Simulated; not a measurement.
# B2ClH3S: molecular dynamics

The plan is to follow the molecule's vibrations and see whether its bonds hold. The start is relaxed first. Runs: 250 steps of 0.5 fs under a Langevin thermostat at 1000 K; 250 steps of 0.5 fs under a Nosé-Hoover thermostat at 200 K. SMILES of the start: BSBCl.

All numbers below are computed with an electronic-structure code (RKS B3LYP-D4/6-31G).

### 1 The starting structure

Bond lengths: B1–S2 1.775 Å, S2–B3 1.807 Å, B3–Cl4 1.694 Å, B1–H5 1.165 Å, B1–H6 1.165 Å, B3–H7 1.170 Å. Angles: B1–S2–B3 108.3°, S2–B1–H5 121.0°, S2–B1–H6 116.4°, H5–B1–H6 122.6°, S2–B3–Cl4 124.8°, S2–B3–H7 115.9°, Cl4–B3–H7 119.3°.

Structure file:

```xyz
7

B     0.1562   -0.4839   -1.3726
S    -0.9904    0.4429   -0.3840
B    -0.3277    0.5592    1.2936
Cl    1.1311   -0.1319    1.8066
H     1.1467   -0.8940   -0.9160
H    -0.1378   -0.6515   -2.4874
H    -0.9781    1.1591    2.0598
```

### 2 Relaxing the start

Contents of input.yaml:

```yaml
crystal:
  periodic: [false, false, false]
  atoms:
    - { symbol: B, position_ang: [0.15621, -0.48385, -1.37256] }
    - { symbol: S, position_ang: [-0.99042, 0.44289, -0.38399] }
    - { symbol: B, position_ang: [-0.32767, 0.55923, 1.29357] }
    - { symbol: Cl, position_ang: [1.13112, -0.13187, 1.80658] }
    - { symbol: H, position_ang: [1.14672, -0.89397, -0.91599] }
    - { symbol: H, position_ang: [-0.1378, -0.65149, -2.48739] }
    - { symbol: H, position_ang: [-0.97815, 1.15906, 2.05979] }
basis:
  gaussian: { orbitals: "6-31G" }
hamiltonian:
  xc: b3lyp
  dispersion: d4
relax:
  f_tol: 0.02
  max_steps: 40
scf:
  lower_state_search: "off"
```

Started as:

```console
$ dft run input.yaml --threads 1 --pin off --max-ram 2048MiB --backend cpu --events-out ev --progress --plain --runs-dir out
```

The program printed (excerpt; [...] marks lines left out):

```text
Warning: RAYON_NUM_THREADS=1 ignored (pool sized by the plan → 1); use --threads N
[...]
Functional definition: B3LYP
[...]
666 factors; integrals over basis functions are off by at most 2.1e-4 eV
[...]
mean field -24759.50540620 eV, -909.8950410823 hartree, gradient 2.6e-6 eV, S^2 0.000000; 0 other end points of the search recorded, 0 dependent functions left out
[...]
reference -24759.50563324 eV, -909.8950494258 hartree; 23, 23 occupied and 27, 27 virtual orbitals, 666 factors
relax step   1: F+E_penalty+E_count = -24759.78084625 eV  Δ(F+E_penalty+E_count) = +0.000e0 eV  max|allowed force component| = 2.313e0 eV/Å  Δτ_max = 0.0000 Å  (12 SCF iters, accepted)
[...]
relax step   6: F+E_penalty+E_count = -24759.99323309 eV  Δ(F+E_penalty+E_count) = -3.449e-3 eV  max|allowed force component| = 4.620e-2 eV/Å  Δτ_max = 0.0225 Å  (17 SCF iters, accepted)
[...]
relax step   7: F+E_penalty+E_count = -24759.99380296 eV  Δ(F+E_penalty+E_count) = -5.699e-4 eV  max|allowed force component| = 1.325e-2 eV/Å  Δτ_max = 0.0192 Å  (18 SCF iters, accepted)
Total energy: -24759.99403366 eV, -909.9129978104 hartree
Atom 0 at     0.169707    -0.506794    -1.421350 Å, force     0.004880    -0.003511    -0.001676 eV/Å
Atom 1 at    -1.016785     0.461217    -0.393508 Å, force    -0.013247     0.004387    -0.003598 eV/Å
Atom 2 at    -0.358940     0.585074     1.323036 Å, force     0.011108     0.000883     0.008230 eV/Å
Atom 3 at     1.191782    -0.127904     1.889076 Å, force    -0.003953     0.000166    -0.003277 eV/Å
Atom 4 at     1.169222    -0.934845    -0.952660 Å, force     0.003059    -0.001981     0.000888 eV/Å
Atom 5 at    -0.146778    -0.656870    -2.553808 Å, force    -0.000243     0.001599     0.001976 eV/Å
Atom 6 at    -1.008198     1.180122     2.109224 Å, force    -0.001604    -0.001543    -0.002544 eV/Å
Dipole moment:    -0.019593    -0.012451    -0.081158 e Å
Checks for a lower state left out: stability, starts, cluster_reference, orbital_swaps, neighbouring_geometries, increment
```

Run time: 14 s. Hardware: 1 thread of Intel Xeon Platinum 8488C (Sapphire Rapids), shared host; peak memory 0.14 GiB.

The steps of the relaxation:

```
step  energy from step 1 (eV)  largest force component (eV/Å)
   1                   0.0000                          2.3129
   2                  -0.1565                          1.1329
   3                  -0.2072                          0.3732
  4x                  -0.2014                          0.3292
   5                  -0.2089                          0.2181
   6                  -0.2124                          0.0462
   7                  -0.2130                          0.0132
```

Step 1 is the start. 1 step was tried and not accepted (marked x).

After: Bond lengths: B1–S2 1.844 Å, S2–B3 1.842 Å, B3–Cl4 1.798 Å, B1–H5 1.184 Å, B1–H6 1.185 Å, B3–H7 1.181 Å. Angles: B1–S2–B3 109.0°, S2–B1–H5 120.8°, S2–B1–H6 115.3°, H5–B1–H6 123.9°, S2–B3–Cl4 125.1°, S2–B3–H7 117.3°, Cl4–B3–H7 117.7°.

### 3 Run 1

250 steps of 0.5 fs under a Langevin thermostat at 1000 K, from the relaxed start.

Contents of input.yaml:

```yaml
crystal:
  periodic: [false, false, false]
  atoms:
    - { symbol: B, position_ang: [0.169707, -0.506794, -1.42135] }
    - { symbol: S, position_ang: [-1.016785, 0.461217, -0.393508] }
    - { symbol: B, position_ang: [-0.35894, 0.585074, 1.323036] }
    - { symbol: Cl, position_ang: [1.191782, -0.127904, 1.889076] }
    - { symbol: H, position_ang: [1.169222, -0.934845, -0.95266] }
    - { symbol: H, position_ang: [-0.146778, -0.65687, -2.553808] }
    - { symbol: H, position_ang: [-1.008198, 1.180122, 2.109224] }
basis:
  gaussian: { orbitals: "6-31G" }
hamiltonian:
  xc: b3lyp
  dispersion: d4
md:
  timestep: 0.5
  n_steps: 250
  ensemble: nvt_langevin
  temperature: 1000.0
  initial_velocities: maxwell_boltzmann
  seed: 493431
  friction: 0.02
scf:
  lower_state_search: "off"
```

Started as:

```console
$ dft run input.yaml --threads 1 --pin off --max-ram 2048MiB --backend cpu --events-out ev --progress --plain --runs-dir out
```

The program printed (excerpt; [...] marks lines left out):

```text
Warning: RAYON_NUM_THREADS=1 ignored (pool sized by the plan → 1); use --threads N
[...]
Functional definition: B3LYP
[...]
665 factors; integrals over basis functions are off by at most 2.2e-4 eV
[...]
mean field -24759.72628894 eV, -909.9031583731 hartree, gradient 2.1e-6 eV, S^2 0.000000; 0 other end points of the search recorded, 0 dependent functions left out
[...]
reference -24759.72651967 eV, -909.9031668526 hartree; 23, 23 occupied and 27, 27 virtual orbitals, 665 factors
md step     0: t =     0.00 fs  T =   857.1 K  F+E_penalty+E_count = -24759.99379164 eV  E_kin = 0.775560 eV  (12 SCF iters)
[...]
md step    18: t =     9.00 fs  T =   598.5 K  F+E_penalty+E_count = -24759.55654249 eV  E_kin = 0.541551 eV  (18 SCF iters, 3 dispersion substeps)
[...]
md step    36: t =    18.00 fs  T =   749.7 K  F+E_penalty+E_count = -24759.52352395 eV  E_kin = 0.678343 eV  (18 SCF iters, 3 dispersion substeps)
[...]
md step    54: t =    27.00 fs  T =   622.1 K  F+E_penalty+E_count = -24759.61318401 eV  E_kin = 0.562913 eV  (19 SCF iters, 3 dispersion substeps)
[...]
md step    71: t =    35.50 fs  T =  1095.8 K  F+E_penalty+E_count = -24759.72145280 eV  E_kin = 0.991463 eV  (18 SCF iters, 3 dispersion substeps)
md step    72: t =    36.00 fs  T =   944.1 K  F+E_penalty+E_count = -24759.67830630 eV  E_kin = 0.854252 eV  (18 SCF iters, 3 dispersion substeps)
```

### 4 The output, continued: dynamics from the start

Output, continued (excerpt; [...] marks lines left out):

```text
md step    73: t =    36.50 fs  T =   822.4 K  F+E_penalty+E_count = -24759.64789133 eV  E_kin = 0.744163 eV  (18 SCF iters, 3 dispersion substeps)
[...]
md step    97: t =    48.50 fs  T =   790.1 K  F+E_penalty+E_count = -24759.53006523 eV  E_kin = 0.714869 eV  (18 SCF iters, 3 dispersion substeps)
[...]
md step   121: t =    60.50 fs  T =   587.3 K  F+E_penalty+E_count = -24759.36331211 eV  E_kin = 0.531404 eV  (18 SCF iters, 3 dispersion substeps)
[...]
md step   145: t =    72.50 fs  T =  1242.7 K  F+E_penalty+E_count = -24759.63540558 eV  E_kin = 1.124441 eV  (18 SCF iters, 3 dispersion substeps)
[...]
md step   169: t =    84.50 fs  T =   852.5 K  F+E_penalty+E_count = -24759.67671812 eV  E_kin = 0.771316 eV  (18 SCF iters, 3 dispersion substeps)
md step   170: t =    85.00 fs  T =   872.9 K  F+E_penalty+E_count = -24759.67794647 eV  E_kin = 0.789795 eV  (18 SCF iters, 3 dispersion substeps)
```

### 5 The output, continued: dynamics from the start

Output, continued (excerpt; [...] marks lines left out):

```text
md step   171: t =    85.50 fs  T =   826.1 K  F+E_penalty+E_count = -24759.67858651 eV  E_kin = 0.747517 eV  (18 SCF iters, 3 dispersion substeps)
[...]
md step   191: t =    95.50 fs  T =   491.2 K  F+E_penalty+E_count = -24759.69148154 eV  E_kin = 0.444461 eV  (18 SCF iters, 3 dispersion substeps)
[...]
md step   211: t =   105.50 fs  T =   461.9 K  F+E_penalty+E_count = -24759.61647645 eV  E_kin = 0.417894 eV  (18 SCF iters, 3 dispersion substeps)
[...]
md step   231: t =   115.50 fs  T =   454.5 K  F+E_penalty+E_count = -24759.64866571 eV  E_kin = 0.411203 eV  (18 SCF iters, 3 dispersion substeps)
[...]
md step   249: t =   124.50 fs  T =   484.8 K  F+E_penalty+E_count = -24759.57215113 eV  E_kin = 0.438691 eV  (18 SCF iters, 3 dispersion substeps)
[...]
md step   250: t =   125.00 fs  T =   399.0 K  F+E_penalty+E_count = -24759.55401436 eV  E_kin = 0.361039 eV  (18 SCF iters, 3 dispersion substeps)
Total energy: -24759.55425221 eV, -909.8968361401 hartree
Atom 0 at    -0.113562     0.046626    -1.469602 Å, force    -0.495220    -0.565948     0.380643 eV/Å
Atom 1 at    -1.069237     0.992421    -0.226839 Å, force     1.029264     0.507681     1.031622 eV/Å
Atom 2 at    -0.077570     1.370861     1.443406 Å, force    -2.229123     0.407221    -0.788595 eV/Å
Atom 3 at     1.191389     0.326060     2.121649 Å, force     0.111595     0.233514    -0.082974 eV/Å
Atom 4 at     0.953644    -0.401700    -1.379807 Å, force     0.858877     0.209808     0.455035 eV/Å
Atom 5 at    -0.723396    -0.315765    -2.396673 Å, force    -0.479876     0.228507    -0.529412 eV/Å
Atom 6 at    -0.699319     2.267545     2.059397 Å, force     1.204484    -1.020784    -0.466319 eV/Å
Dipole moment:     0.108186     0.079614     0.018295 e Å
Checks for a lower state left out: stability, starts, cluster_reference, orbital_swaps, neighbouring_geometries, increment
```

Wall time 5.9 min (1 thread of Intel Xeon Platinum 8488C (Sapphire Rapids), shared host); peak memory 0.12 GiB.

### 6 Frames and traces

One step in 13; energies are changes from step 0:

```
time (fs)  T (K)  potential energy change (meV/atom)
      0.0    857                                 0.0
      6.5    662                                33.9
     13.0    736                                42.1
     19.5    892                                52.4
     26.0    569                                52.7
     32.5    847                                42.4
     39.0    936                                26.8
     45.5    798                                53.5
     52.0    964                                45.8
     58.5    926                                57.3
     65.0    836                                94.7
     71.5   1367                                51.9
     78.0    668                                69.4
     84.5    852                                45.3
     91.0    620                                50.5
     97.5    399                                39.1
    104.0    355                                46.5
    110.5    573                                53.9
    117.0    506                                45.0
    123.5    475                                56.0
    125.0    399                                62.8
```

time (fs), T (K) and a bar:
```
      0.0        857 ################
      5.5        517 ######
     11.0        534 ######
     16.5        582 ########
     21.5        669 ##########
     27.0        622 #########
     32.5        847 ################
     38.0        811 ###############
     43.5        596 ########
     49.0        800 ##############
     54.5        667 ##########
     60.0        611 #########
     65.0        836 ###############
     70.5       1337 ##############################
     76.0        822 ###############
     81.5        856 ################
     87.0        700 ###########
     92.5        525 ######
     98.0        390 ##
    103.5        410 ###
    108.5        498 #####
    114.0        314 
    119.5        448 ####
    125.0        399 ##
```

Maxima of the velocity power spectrum (cm⁻¹, relative height; resolution about 530 cm⁻¹): 330 (82), 930 (100), 2740 (42).

(Part 1 of 2 ends here.)
